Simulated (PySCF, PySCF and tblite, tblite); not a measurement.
# 5-bromopyrimidine (C4H3BrN2): thermal averages from dynamics, part 2 of 4

PySCF and tblite. Atoms count from 0. Earlier steps stand in the parts before.

### Step 10. Shieldings, MD frame at 10029 fs, 220 K: PBE/pcSseg-1 in tetrahydrofuran

The job: settings as JSON, then the geometry in Å.

```
{"job": {"kind": "nmr", "xc": "PBE", "basis": "pcSseg-1", "pop": false, "solvent": "tetrahydrofuran"}, "charge": 0, "multiplicity": 1}
Br     0.715678     0.691936    -2.589582
C     -0.934276    -0.340841    -2.666277
C     -2.150050     0.330837    -2.677655
N     -3.249908    -0.378035    -2.963341
C     -3.174745    -1.654256    -3.049283
N     -2.070947    -2.371041    -2.928622
C     -0.931499    -1.739338    -2.750471
H     -2.100351     1.368321    -2.519880
H     -4.071812    -2.176461    -3.352687
H     -0.040588    -2.347042    -2.824647
```

The program printed:

```text
coarse grid: 45712 points
cycle   1  E = -2836.8343257714  dE = -6.723e-02  |g| = 9.014e-01  |ddm| = 3.430e+00
cycle   2  E = -2836.7601704035  dE =  7.416e-02  |g| = 8.486e-01  |ddm| = 1.422e+00
cycle   3  E = -2836.8261564069  dE = -6.599e-02  |g| = 4.773e-01  |ddm| = 1.322e+00
cycle   4  E = -2836.8763428355  dE = -5.019e-02  |g| = 1.172e-01  |ddm| = 4.762e-01
cycle   5  E = -2836.8786806977  dE = -2.338e-03  |g| = 4.346e-02  |ddm| = 1.384e-01
cycle   6  E = -2836.8791668733  dE = -4.862e-04  |g| = 1.256e-02  |ddm| = 4.718e-02
cycle   7  E = -2836.8792025632  dE = -3.569e-05  |g| = 2.562e-03  |ddm| = 1.269e-02
cycle   8  E = -2836.8792042848  dE = -1.722e-06  |g| = 7.951e-04  |ddm| = 3.111e-03
final grid: 96008 points
cycle   9  E = -2836.8792269958  dE =  2.248e-07  |g| = 1.331e-03  |ddm| = 2.263e-03
cycle  10  E = -2836.8792259142  dE =  1.082e-06  |g| = 2.537e-03  |ddm| = 2.964e-03
cycle  11  E = -2836.8792273488  dE = -1.435e-06  |g| = 3.652e-04  |ddm| = 2.126e-03
cycle  12  E = -2836.8792273763  dE = -2.751e-08  |g| = 7.791e-05  |ddm| = 3.672e-04
cycle  13  E = -2836.8792273777  dE = -1.421e-09  |g| = 9.241e-06  |ddm| = 7.535e-05
cycle  14  E = -2836.8792273778  dE = -1.728e-11  |g| = 5.404e-06  |ddm| = 1.108e-05
converged SCF energy = -2836.8792273778

GIAO shielding tensors (ppm)
atom      isotropic    diamagn.    paramagn.     s11        s22        s33       span
  0 Br    1898.025    3124.265   -1226.240   1389.706   1460.913   2843.458   1453.752
  1 C       22.560     258.402    -235.843    -67.712     41.883     93.508    161.221
  2 C       20.701     250.265    -229.563    -87.557     19.220    130.442    217.999
  3 N      -60.618     333.554    -394.172   -309.866   -125.525    253.538    563.404
  4 C       28.939     251.700    -222.761    -56.807     18.941    124.683    181.490
  5 N      -76.654     331.781    -408.435   -323.075   -149.882    242.994    566.069
  6 C       20.328     244.936    -224.608    -79.909     13.879    127.012    206.921
  7 H       22.729      31.382      -8.654     18.226     19.264     30.696     12.471
  8 H       22.308      24.402      -2.095     17.443     24.372     25.108      7.665
  9 H       22.534      29.849      -7.315     17.793     20.961     28.848     11.056
```

Wall time 13 s (1 thread of AMD EPYC 7B13, shared host); peak memory 0.69 GiB.

In short: HOMO -6.08 eV, LUMO -2.62 eV; dipole 1.02 D.

### Step 11. Shieldings, MD frame at 11743.5 fs, 220 K: PBE/pcSseg-1 in tetrahydrofuran

The job: settings as JSON, then the geometry in Å.

```
{"job": {"kind": "nmr", "xc": "PBE", "basis": "pcSseg-1", "pop": false, "solvent": "tetrahydrofuran"}, "charge": 0, "multiplicity": 1}
Br     0.897083    -0.026139    -3.407172
C     -0.737297    -0.607132    -2.452149
C     -1.104438    -0.001383    -1.278701
N     -2.241708    -0.373370    -0.717503
C     -3.020803    -1.255823    -1.336730
N     -2.756528    -1.847203    -2.498097
C     -1.620349    -1.529697    -3.053615
H     -0.457732     0.711053    -0.742886
H     -4.021104    -1.373250    -0.899564
H     -1.412352    -1.884714    -4.044966
```

The program printed:

```text
coarse grid: 45712 points
cycle   1  E = -2836.8409812055  dE = -1.449e-01  |g| = 8.970e-01  |ddm| = 3.405e+00
cycle   2  E = -2836.7764752754  dE =  6.451e-02  |g| = 8.238e-01  |ddm| = 1.316e+00
cycle   3  E = -2836.8382986314  dE = -6.182e-02  |g| = 4.526e-01  |ddm| = 1.199e+00
cycle   4  E = -2836.8815410623  dE = -4.324e-02  |g| = 1.082e-01  |ddm| = 4.299e-01
cycle   5  E = -2836.8833134239  dE = -1.772e-03  |g| = 4.544e-02  |ddm| = 1.282e-01
cycle   6  E = -2836.8838495070  dE = -5.361e-04  |g| = 1.253e-02  |ddm| = 4.879e-02
cycle   7  E = -2836.8838859051  dE = -3.640e-05  |g| = 2.445e-03  |ddm| = 1.312e-02
cycle   8  E = -2836.8838874964  dE = -1.591e-06  |g| = 7.291e-04  |ddm| = 3.032e-03
final grid: 96008 points
cycle   9  E = -2836.8839217168  dE =  8.399e-08  |g| = 1.140e-03  |ddm| = 2.884e-03
cycle  10  E = -2836.8839210332  dE =  6.836e-07  |g| = 2.054e-03  |ddm| = 2.283e-03
cycle  11  E = -2836.8839219785  dE = -9.452e-07  |g| = 2.538e-04  |ddm| = 1.554e-03
cycle  12  E = -2836.8839219916  dE = -1.318e-08  |g| = 6.615e-05  |ddm| = 2.682e-04
cycle  13  E = -2836.8839219927  dE = -1.025e-09  |g| = 9.144e-06  |ddm| = 6.246e-05
cycle  14  E = -2836.8839219927  dE = -1.364e-12  |g| = 5.475e-06  |ddm| = 1.268e-05
converged SCF energy = -2836.8839219927

GIAO shielding tensors (ppm)
atom      isotropic    diamagn.    paramagn.     s11        s22        s33       span
  0 Br    1831.957    3122.558   -1290.601   1305.512   1322.960   2867.399   1561.886
  1 C       22.791     259.530    -236.739    -58.944     41.592     85.724    144.669
  2 C       21.962     251.157    -229.194    -77.837     19.920    123.804    201.641
  3 N      -79.379     329.922    -409.301   -319.443   -155.386    236.691    556.134
  4 C       20.134     252.943    -232.810    -69.359      8.657    121.103    190.462
  5 N      -70.816     335.704    -406.520   -298.275   -153.422    239.250    537.525
  6 C       20.040     244.078    -224.038    -77.815     11.836    126.098    203.914
  7 H       22.269      31.001      -8.732     17.515     20.543     28.750     11.234
  8 H       22.013      27.163      -5.150     17.536     23.565     24.938      7.402
  9 H       22.749      27.154      -4.404     17.887     20.632     29.729     11.843
```

Run time: 13 s. Hardware: 1 thread of AMD EPYC 7B13, shared host; peak memory 0.69 GiB.

Key values: HOMO -6.18 eV, LUMO -2.52 eV; dipole 0.78 D.

### Step 12. Langevin dynamics, 350 K

The job: settings as JSON, then the geometry in Å.

```
{"job": {"dt": 1.5, "steps": 8000, "equilibration": 400, "friction": 0.005, "h_mass": 4.0, "temperature": 350, "xc": "GFN2-xTB", "basis": "xTB", "kind": "md"}, "charge": 0, "multiplicity": 1}
Br     2.911453     0.412698     0.174315
C      1.039910     0.148254     0.057550
C      0.157134     1.222113     0.030004
N     -1.145601     1.028923    -0.054386
C     -1.570830    -0.220422    -0.111096
N     -0.813956    -1.302784    -0.089168
C      0.491343    -1.127834    -0.004798
H      0.499607     2.247426     0.076317
H     -2.639225    -0.371429    -0.181784
H      1.105696    -2.018328     0.012933
```

The program printed:

```text
t/fs     T/K   E - E0/eV
     0.0    244.4    -0.0000
   525.0    216.4     0.4285
  1050.0    297.9     0.3403
  1575.0    566.3     0.3707
  2100.0    364.1     0.3848
  2625.0    208.0     0.3972
  3150.0    435.1     0.3176
  3675.0    252.6     0.3670
  4200.0    283.5     0.2988
  4725.0    195.2     0.3359
  5250.0    609.8     0.2355
  5775.0    334.5     0.3748
  6300.0    256.3     0.3211
  6825.0    307.3     0.1868
  7350.0    288.2     0.2766
  7875.0    332.6     0.5221
  8400.0    314.4     0.6365
  8925.0    270.7     0.2573
  9450.0    603.4     0.3147
  9975.0    459.3     0.2022
 10500.0    366.7     0.2845
 11025.0    340.6     0.5134
 11550.0    350.0     0.4980
 12075.0    333.3     0.2781
 12600.0    331.4     0.2439
```

### Step 13. Shieldings, MD frame at 1456.5 fs, 350 K: PBE/pcSseg-1 in tetrahydrofuran

The job: settings as JSON, then the geometry in Å.

```
{"job": {"kind": "nmr", "xc": "PBE", "basis": "pcSseg-1", "pop": false, "solvent": "tetrahydrofuran"}, "charge": 0, "multiplicity": 1}
Br     1.581001    -0.197594     2.053700
C      0.388232     0.170480     0.610169
C     -0.063277     1.512080     0.404729
N     -0.621450     1.766565    -0.775050
C     -0.729547     0.816080    -1.663939
N     -0.668143    -0.495009    -1.454640
C     -0.002617    -0.789164    -0.324719
H     -0.084061     2.228386     1.139891
H     -0.980001     1.032239    -2.639338
H      0.253759    -1.816733    -0.256560
```

The program printed:

```text
coarse grid: 45712 points
cycle   1  E = -2836.8288410606  dE = -9.832e-02  |g| = 8.934e-01  |ddm| = 3.431e+00
cycle   2  E = -2836.7650059226  dE =  6.384e-02  |g| = 8.136e-01  |ddm| = 1.257e+00
cycle   3  E = -2836.8155539115  dE = -5.055e-02  |g| = 4.839e-01  |ddm| = 1.193e+00
cycle   4  E = -2836.8677468640  dE = -5.219e-02  |g| = 1.183e-01  |ddm| = 4.691e-01
cycle   5  E = -2836.8701529758  dE = -2.406e-03  |g| = 4.017e-02  |ddm| = 1.365e-01
cycle   6  E = -2836.8705574976  dE = -4.045e-04  |g| = 1.286e-02  |ddm| = 4.480e-02
cycle   7  E = -2836.8705947129  dE = -3.722e-05  |g| = 2.776e-03  |ddm| = 1.321e-02
cycle   8  E = -2836.8705965090  dE = -1.796e-06  |g| = 1.224e-03  |ddm| = 3.536e-03
final grid: 96008 points
cycle   9  E = -2836.8705925618  dE =  1.664e-06  |g| = 2.871e-03  |ddm| = 3.911e-03
cycle  10  E = -2836.8705806775  dE =  1.188e-05  |g| = 7.444e-03  |ddm| = 9.088e-03
cycle  11  E = -2836.8705945397  dE = -1.386e-05  |g| = 5.693e-04  |ddm| = 6.741e-03
cycle  12  E = -2836.8705946052  dE = -6.549e-08  |g| = 8.200e-05  |ddm| = 4.477e-04
cycle  13  E = -2836.8705946066  dE = -1.408e-09  |g| = 1.134e-05  |ddm| = 7.732e-05
cycle  14  E = -2836.8705946066  dE = -1.910e-11  |g| = 7.946e-06  |ddm| = 1.466e-05
converged SCF energy = -2836.8705946066

GIAO shielding tensors (ppm)
atom      isotropic    diamagn.    paramagn.     s11        s22        s33       span
  0 Br    1975.109    3122.071   -1146.961   1494.983   1645.380   2784.964   1289.981
  1 C       35.495     258.878    -223.384    -55.232     45.609    116.108    171.341
  2 C       21.526     248.424    -226.898    -82.468     11.648    135.398    217.867
  3 N      -50.096     331.655    -381.751   -287.148   -131.229    268.088    555.236
  4 C       23.211     251.674    -228.463    -65.834      6.451    129.016    194.850
  5 N      -67.975     332.309    -400.284   -288.460   -175.674    260.208    548.668
  6 C       19.745     248.089    -228.344    -81.141      7.841    132.535    213.676
  7 H       23.443      30.959      -7.515     18.284     22.085     29.961     11.677
  8 H       23.080      29.945      -6.865     18.661     23.730     26.849      8.188
  9 H       22.831      30.670      -7.839     17.739     21.477     29.277     11.538
```

Wall time 14 s (1 thread of AMD EPYC 7B13, shared host); peak memory 0.69 GiB.

This run: HOMO -6.25 eV, LUMO -2.69 eV; dipole 1.21 D.

### Step 14. Shieldings, MD frame at 3171 fs, 350 K: PBE/pcSseg-1 in tetrahydrofuran

The job: settings as JSON, then the geometry in Å.

```
{"job": {"kind": "nmr", "xc": "PBE", "basis": "pcSseg-1", "pop": false, "solvent": "tetrahydrofuran"}, "charge": 0, "multiplicity": 1}
Br     0.906058     0.674872     0.114192
C     -0.661933     1.004956     1.039640
C     -1.448476    -0.074328     1.420093
N     -2.635871     0.072046     1.813378
C     -3.045484     1.373658     1.955799
N     -2.333554     2.447466     1.674780
C     -1.088927     2.276170     1.242698
H     -1.084903    -1.070893     1.272785
H     -4.023628     1.469804     2.335626
H     -0.543286     3.165474     0.997409
```

The program printed:

```text
coarse grid: 45712 points
cycle   1  E = -2836.8305514039  dE =  5.334e-02  |g| = 9.035e-01  |ddm| = 3.510e+00
cycle   2  E = -2836.7824881054  dE =  4.806e-02  |g| = 7.967e-01  |ddm| = 1.358e+00
cycle   3  E = -2836.8445716523  dE = -6.208e-02  |g| = 3.832e-01  |ddm| = 1.131e+00
cycle   4  E = -2836.8741986272  dE = -2.963e-02  |g| = 9.341e-02  |ddm| = 3.630e-01
cycle   5  E = -2836.8755027792  dE = -1.304e-03  |g| = 2.955e-02  |ddm| = 9.511e-02
cycle   6  E = -2836.8757107334  dE = -2.080e-04  |g| = 9.723e-03  |ddm| = 3.545e-02
cycle   7  E = -2836.8757345898  dE = -2.386e-05  |g| = 2.089e-03  |ddm| = 1.136e-02
cycle   8  E = -2836.8757357955  dE = -1.206e-06  |g| = 5.493e-04  |ddm| = 2.860e-03
final grid: 96008 points
cycle   9  E = -2836.8757057833  dE =  5.737e-08  |g| = 8.755e-04  |ddm| = 2.375e-03
cycle  10  E = -2836.8757052151  dE =  5.681e-07  |g| = 1.716e-03  |ddm| = 2.097e-03
cycle  11  E = -2836.8757059470  dE = -7.319e-07  |g| = 2.911e-04  |ddm| = 1.560e-03
cycle  12  E = -2836.8757059653  dE = -1.828e-08  |g| = 6.378e-05  |ddm| = 3.104e-04
cycle  13  E = -2836.8757059662  dE = -8.495e-10  |g| = 7.033e-06  |ddm| = 6.144e-05
converged SCF energy = -2836.8757059662

GIAO shielding tensors (ppm)
atom      isotropic    diamagn.    paramagn.     s11        s22        s33       span
  0 Br    2032.145    3124.636   -1092.491   1646.205   1709.398   2740.833   1094.628
  1 C       45.166     262.237    -217.071    -43.830     54.325    125.003    168.833
  2 C       25.739     250.166    -224.427    -70.456     21.934    125.738    196.193
  3 N      -67.512     331.135    -398.648   -296.444   -164.309    258.216    554.661
  4 C       19.841     252.917    -233.076    -69.746      5.329    123.938    193.684
  5 N      -65.623     332.645    -398.268   -305.540   -159.228    267.900    573.439
  6 C       26.140     246.334    -220.194    -76.031     23.145    131.306    207.338
  7 H       22.894      31.627      -8.733     17.603     21.120     29.958     12.355
  8 H       22.732      27.020      -4.288     18.674     23.336     26.186      7.512
  9 H       22.696      29.850      -7.153     18.072     20.846     29.172     11.101
```

It took 13 s on 1 thread of AMD EPYC 7B13, shared host; peak memory 0.69 GiB.

This run: HOMO -6.14 eV, LUMO -2.35 eV; dipole 1.24 D.

### Step 15. Shieldings, MD frame at 4885.5 fs, 350 K: PBE/pcSseg-1 in tetrahydrofuran

The job: settings as JSON, then the geometry in Å.

```
{"job": {"kind": "nmr", "xc": "PBE", "basis": "pcSseg-1", "pop": false, "solvent": "tetrahydrofuran"}, "charge": 0, "multiplicity": 1}
Br     1.140990     0.757417     1.408788
C     -0.729854     0.594212     1.471342
C     -1.380869     0.287122     2.673085
N     -2.726469     0.214820     2.664664
C     -3.349914     0.544994     1.525428
N     -2.804970     0.635356     0.367929
C     -1.495255     0.756230     0.336436
H     -0.719734     0.180980     3.535989
H     -4.471016     0.464731     1.477750
H     -1.091191     0.906690    -0.618900
```

The program printed:

```text
coarse grid: 45712 points
cycle   1  E = -2836.8310712668  dE = -4.839e-02  |g| = 9.028e-01  |ddm| = 3.475e+00
cycle   2  E = -2836.7685125973  dE =  6.256e-02  |g| = 8.269e-01  |ddm| = 1.389e+00
cycle   3  E = -2836.8317188549  dE = -6.321e-02  |g| = 4.428e-01  |ddm| = 1.235e+00
cycle   4  E = -2836.8733115172  dE = -4.159e-02  |g| = 1.123e-01  |ddm| = 4.361e-01
cycle   5  E = -2836.8754156719  dE = -2.104e-03  |g| = 4.052e-02  |ddm| = 1.280e-01
cycle   6  E = -2836.8758337333  dE = -4.181e-04  |g| = 1.175e-02  |ddm| = 4.412e-02
cycle   7  E = -2836.8758660983  dE = -3.236e-05  |g| = 2.554e-03  |ddm| = 1.300e-02
cycle   8  E = -2836.8758677081  dE = -1.610e-06  |g| = 1.063e-03  |ddm| = 3.486e-03
final grid: 96008 points
cycle   9  E = -2836.8758374734  dE =  1.155e-06  |g| = 2.394e-03  |ddm| = 3.492e-03
cycle  10  E = -2836.8758298435  dE =  7.630e-06  |g| = 5.915e-03  |ddm| = 7.592e-03
cycle  11  E = -2836.8758388766  dE = -9.033e-06  |g| = 5.292e-04  |ddm| = 5.624e-03
cycle  12  E = -2836.8758389322  dE = -5.560e-08  |g| = 8.069e-05  |ddm| = 4.437e-04
cycle  13  E = -2836.8758389336  dE = -1.385e-09  |g| = 1.207e-05  |ddm| = 7.938e-05
cycle  14  E = -2836.8758389336  dE = -1.864e-11  |g| = 7.364e-06  |ddm| = 1.568e-05
converged SCF energy = -2836.8758389336

GIAO shielding tensors (ppm)
atom      isotropic    diamagn.    paramagn.     s11        s22        s33       span
  0 Br    2015.111    3124.161   -1109.050   1598.279   1639.965   2807.090   1208.811
  1 C       33.669     261.046    -227.377    -62.995     50.384    113.617    176.612
  2 C       13.303     248.893    -235.589    -96.708     12.700    123.919    220.627
  3 N      -79.062     332.570    -411.631   -340.748   -143.806    247.369    588.117
  4 C       21.924     256.149    -234.226    -64.816     12.999    117.588    182.404
  5 N      -58.059     331.592    -389.651   -288.996   -148.741    263.561    552.558
  6 C       25.367     251.288    -225.922    -73.810     17.119    132.792    206.602
  7 H       21.882      28.982      -7.100     17.286     18.719     29.641     12.355
  8 H       21.560      25.012      -3.452     16.575     23.420     24.685      8.110
  9 H       23.314      33.322     -10.009     18.181     21.485     30.275     12.095
```

Run time: 13 s. Hardware: 1 thread of AMD EPYC 7B13, shared host; peak memory 0.69 GiB.

This run: HOMO -6.14 eV, LUMO -2.60 eV; dipole 1.46 D.

### Step 16. Shieldings, MD frame at 6600 fs, 350 K: PBE/pcSseg-1 in tetrahydrofuran

The job: settings as JSON, then the geometry in Å.

```
{"job": {"kind": "nmr", "xc": "PBE", "basis": "pcSseg-1", "pop": false, "solvent": "tetrahydrofuran"}, "charge": 0, "multiplicity": 1}
Br     1.500427    -0.595647     2.103852
C     -0.225693    -1.455934     1.713666
C     -0.403354    -2.760121     2.116185
N     -1.519553    -3.397528     1.956596
C     -2.516866    -2.773670     1.276160
N     -2.388868    -1.566666     0.797739
C     -1.299998    -0.823937     0.971009
H      0.447492    -3.230131     2.507757
H     -3.440368    -3.172991     1.172240
H     -1.111920     0.131334     0.404743
```

The program printed:

```text
coarse grid: 45712 points
cycle   1  E = -2836.8238703836  dE = -1.389e-01  |g| = 9.028e-01  |ddm| = 3.404e+00
cycle   2  E = -2836.7421445270  dE =  8.173e-02  |g| = 8.666e-01  |ddm| = 1.404e+00
cycle   3  E = -2836.8130526358  dE = -7.091e-02  |g| = 4.897e-01  |ddm| = 1.316e+00
cycle   4  E = -2836.8664697555  dE = -5.342e-02  |g| = 1.189e-01  |ddm| = 4.793e-01
cycle   5  E = -2836.8687452881  dE = -2.276e-03  |g| = 4.967e-02  |ddm| = 1.446e-01
cycle   6  E = -2836.8693640234  dE = -6.187e-04  |g| = 1.462e-02  |ddm| = 5.237e-02
cycle   7  E = -2836.8694118158  dE = -4.779e-05  |g| = 3.006e-03  |ddm| = 1.531e-02
cycle   8  E = -2836.8694141970  dE = -2.381e-06  |g| = 9.408e-04  |ddm| = 3.566e-03
final grid: 96008 points
cycle   9  E = -2836.8694100803  dE =  4.395e-07  |g| = 1.689e-03  |ddm| = 3.039e-03
cycle  10  E = -2836.8694077108  dE =  2.369e-06  |g| = 3.485e-03  |ddm| = 3.880e-03
cycle  11  E = -2836.8694106816  dE = -2.971e-06  |g| = 5.123e-04  |ddm| = 2.905e-03
cycle  12  E = -2836.8694107420  dE = -6.045e-08  |g| = 1.026e-04  |ddm| = 5.216e-04
cycle  13  E = -2836.8694107443  dE = -2.281e-09  |g| = 1.199e-05  |ddm| = 9.338e-05
cycle  14  E = -2836.8694107443  dE = -1.728e-11  |g| = 6.692e-06  |ddm| = 1.442e-05
converged SCF energy = -2836.8694107443

GIAO shielding tensors (ppm)
atom      isotropic    diamagn.    paramagn.     s11        s22        s33       span
  0 Br    1834.182    3123.889   -1289.707   1289.873   1393.444   2819.229   1529.356
  1 C       11.198     259.199    -248.001    -82.510     33.062     83.041    165.551
  2 C       25.455     248.493    -223.038    -74.222     24.996    125.590    199.813
  3 N      -73.128     334.263    -407.392   -325.641   -136.781    243.036    568.677
  4 C       26.846     255.073    -228.227    -63.801     13.594    130.745    194.546
  5 N      -79.791     332.139    -411.929   -333.487   -147.689    241.804    575.291
  6 C       14.596     251.945    -237.349    -89.442     11.503    121.725    211.167
  7 H       23.011      29.809      -6.798     17.792     20.205     31.036     13.243
  8 H       23.147      29.576      -6.429     19.446     23.409     26.586      7.139
  9 H       21.632      30.315      -8.683     17.588     19.357     27.951     10.363
```

Wall time 13 s (1 thread of AMD EPYC 7B13, shared host); peak memory 0.69 GiB.

In short: HOMO -5.93 eV, LUMO -2.68 eV; dipole 0.93 D.

### Step 17. Shieldings, MD frame at 8314.5 fs, 350 K: PBE/pcSseg-1 in tetrahydrofuran

The job: settings as JSON, then the geometry in Å.

```
{"job": {"kind": "nmr", "xc": "PBE", "basis": "pcSseg-1", "pop": false, "solvent": "tetrahydrofuran"}, "charge": 0, "multiplicity": 1}
Br     2.276491    -0.317450     2.306527
C      0.684938    -0.868967     1.271530
C     -0.121789    -1.962981     1.583557
N     -1.223705    -2.111283     0.846661
C     -1.369510    -1.403066    -0.263892
N     -0.509016    -0.506786    -0.747947
C      0.441178    -0.117783     0.118149
H     -0.064269    -2.684521     2.317437
H     -2.250261    -1.683680    -0.835578
H      1.019730     0.744344    -0.048217
```

The program printed:

```text
coarse grid: 45712 points
cycle   1  E = -2836.8341228965  dE = -1.717e-01  |g| = 8.914e-01  |ddm| = 3.412e+00
cycle   2  E = -2836.7689853881  dE =  6.514e-02  |g| = 8.155e-01  |ddm| = 1.271e+00
cycle   3  E = -2836.8212964338  dE = -5.231e-02  |g| = 4.863e-01  |ddm| = 1.191e+00
cycle   4  E = -2836.8726870011  dE = -5.139e-02  |g| = 1.130e-01  |ddm| = 4.546e-01
cycle   5  E = -2836.8747213621  dE = -2.034e-03  |g| = 4.392e-02  |ddm| = 1.331e-01
cycle   6  E = -2836.8752187511  dE = -4.974e-04  |g| = 1.326e-02  |ddm| = 4.792e-02
cycle   7  E = -2836.8752590380  dE = -4.029e-05  |g| = 2.800e-03  |ddm| = 1.347e-02
cycle   8  E = -2836.8752609274  dE = -1.889e-06  |g| = 1.083e-03  |ddm| = 3.242e-03
final grid: 96008 points
cycle   9  E = -2836.8751975836  dE =  6.421e-07  |g| = 2.273e-03  |ddm| = 5.177e-03
cycle  10  E = -2836.8751920285  dE =  5.555e-06  |g| = 5.378e-03  |ddm| = 6.347e-03
cycle  11  E = -2836.8751986616  dE = -6.633e-06  |g| = 6.222e-04  |ddm| = 4.780e-03
cycle  12  E = -2836.8751987452  dE = -8.366e-08  |g| = 1.002e-04  |ddm| = 5.626e-04
cycle  13  E = -2836.8751987477  dE = -2.445e-09  |g| = 1.439e-05  |ddm| = 1.035e-04
cycle  14  E = -2836.8751987477  dE = -2.774e-11  |g| = 8.668e-06  |ddm| = 1.607e-05
converged SCF energy = -2836.8751987477

GIAO shielding tensors (ppm)
atom      isotropic    diamagn.    paramagn.     s11        s22        s33       span
  0 Br    1840.926    3121.461   -1280.535   1250.190   1407.127   2865.461   1615.271
  1 C       29.175     260.571    -231.395    -48.016     42.297     93.245    141.261
  2 C       23.807     244.282    -220.475    -75.874     11.128    136.166    212.040
  3 N      -82.654     332.825    -415.479   -323.949   -169.665    245.652    569.602
  4 C       20.818     251.961    -231.143    -71.582     10.140    123.896    195.478
  5 N      -76.650     330.103    -406.753   -323.734   -148.884    242.669    566.403
  6 C       16.026     250.585    -234.558    -88.678     11.079    125.678    214.357
  7 H       23.118      29.455      -6.336     18.661     21.728     28.966     10.304
  8 H       21.965      28.359      -6.394     17.503     23.236     25.157      7.653
  9 H       22.714      31.440      -8.726     18.436     19.282     30.425     11.988
```

Wall time 13 s (1 thread of AMD EPYC 7B13, shared host); peak memory 0.69 GiB.

In short: HOMO -6.24 eV, LUMO -2.79 eV; dipole 0.83 D.

[end of part 2 of 4]
